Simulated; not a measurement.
This script makes vertical energies of changing the electron count of CH₇BN₂, SMILES BC(N)N with the program's Python interface.

`ch7bn2_ip.py`:
```python
'''Vertical ionisation energy and electron affinity of CH7BN2.'''

import dft as az

BASIS = 'def2-SVPD'
XC = 'r2scan0'


def energy(molecule, charge=0, unpaired=0):
    calc = molecule.calculation().basis(gaussian=BASIS).functional(XC)
    if charge:
        calc = calc.charge(charge)
    if unpaired:
        calc = calc.spin('collinear', total=unpaired)
    return calc.run().report['free_energy_ev']

GEOMETRY = '''
B    -0.94300    0.92300   -0.20590
C     0.29030    0.07470    0.13890
N    -0.10130   -0.93840    1.11040
N     0.91400   -0.55650   -1.06010
H    -1.38990    1.02430   -1.34550
H    -1.54010    1.59410    0.63100
H     1.09690    0.75060    0.57550
H     0.81930   -1.50140    1.31370
H    -0.30080   -0.44480    2.06720
H     1.13100    0.17050   -1.71830
H     0.08900   -1.15320   -1.48630
'''

ch7bn2 = az.Crystal.molecule()
for line in GEOMETRY.strip().splitlines():
    symbol, *xyz = line.split()
    ch7bn2 = ch7bn2.atom(symbol, [float(v) for v in xyz])

# total-energy differences at one geometry
parent = energy(ch7bn2, 0, 0)
cation = energy(ch7bn2, 1, 1)
print(f'E(N)   = {parent:.5f} eV')
print(f'E(N-1) = {cation:.5f} eV  (1 unpaired)')
print(f'vertical ionisation energy {cation - parent:.3f} eV')
anion = energy(ch7bn2, -1, 1)
print(f'E(N+1) = {anion:.5f} eV  (1 unpaired)')
print(f'vertical electron affinity {parent - anion:.3f} eV' + ('' if anion < parent else ' (unbound in this basis)'))
print(f'fundamental gap IP - EA = {cation + anion - 2 * parent:.3f} eV')
```

What does it cost to change the electron count at this fixed geometry?

At this unrelaxed geometry removing an electron costs 9.08 eV and an added one is unbound in this basis (by 0.08 eV).

What the script printed:

`python ch7bn2_ip.py` gives:
```text
E(N)   = -4798.97345 eV
E(N-1) = -4789.89173 eV  (1 unpaired)
vertical ionisation energy 9.082 eV
E(N+1) = -4798.88974 eV  (1 unpaired)
vertical electron affinity -0.084 eV (unbound in this basis)
fundamental gap IP - EA = 9.165 eV
```

Notes:
- Total energies depend on the basis set; only differences at equal settings carry meaning.
- The geometry is a force-field or estimated start, not a minimum of this method, and the basis set is short of its limit. All parts are taken at fixed geometry, without zero-point energy. At an unrelaxed start these energies can be a whole eV from those at the minimum, and a small affinity can change sign.
- A negative electron affinity means that the anion is unbound here; its size hangs on the basis and tends to about zero as the basis grows, and so does its part in any gap built on it.
- Wall time of the script: 43 s on 1 thread of Arm Neoverse V1, on a shared host, peak memory 0.41 GiB.
